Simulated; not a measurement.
# Na: the cost of one run

Computed with an electronic-structure code (DFT PBE, scalar-relativistic, plane waves, PAW, unless a step's input says otherwise).

## (1) The starting structure

The structure is cubic, space group Im-3m (No. 229). The conventional cell has a = 3.303 Å, b = 3.303 Å, c = 3.303 Å, α = 90.00°, β = 90.00°, γ = 90.00°. Ag (site symmetry m-3m) has 8 Ag at 2.86 Å as nearest neighbours.

Structure file:

```
CELL_PARAMETERS angstrom
-1.65160 1.65160 1.65160
1.65160 -1.65160 1.65160
1.65160 1.65160 -1.65160
ATOMIC_POSITIONS crystal
Ag 0.00000 0.00000 0.00000
```

It goes back to an entry of the Materials Project.

This cell was relaxed beforehand with the same method: volume 18.02 Å³/atom, gap on the mesh none (metal).

(A quick probe on a coarse mesh, which set the mesh and smearing, is not shown.)

## (3) The relaxation (Na, the other end member)

File input.yaml:

```yaml
crystal:
  lattice:
    - [-1.8128932227, 1.8128932227, 1.8128932227]
    - [1.8128932227, -1.8128932227, 1.8128932227]
    - [1.8128932227, 1.8128932227, -1.8128932227]
  atoms:
    - { symbol: Na, position: [0.0, 0.0, 0.0] }
basis:
  ecutwfc: 420
kpoints:
  mp_grid: { grid: [16, 16, 16] }
hamiltonian:
  xc: pbe
scf:
  occupations: { method: gaussian, width: 0.1 }
output:
  forces: true
  stress: true
  eigenvalues: true
relax:
  adjacent_minimum: "off"
  f_tol: 0.01
  max_steps: 60
  cell: { stress_tol: 0.1 }
```

On the command line:

```sh
$ dft run input.yaml --threads 1 --pin off --max-ram 2560MiB --backend cpu --events-out ev --progress --plain --runs-dir out
```

What time and memory should one allow on 1 thread of Arm Neoverse V1, shared host?

About 21 s, with a peak of 0.31 GiB.
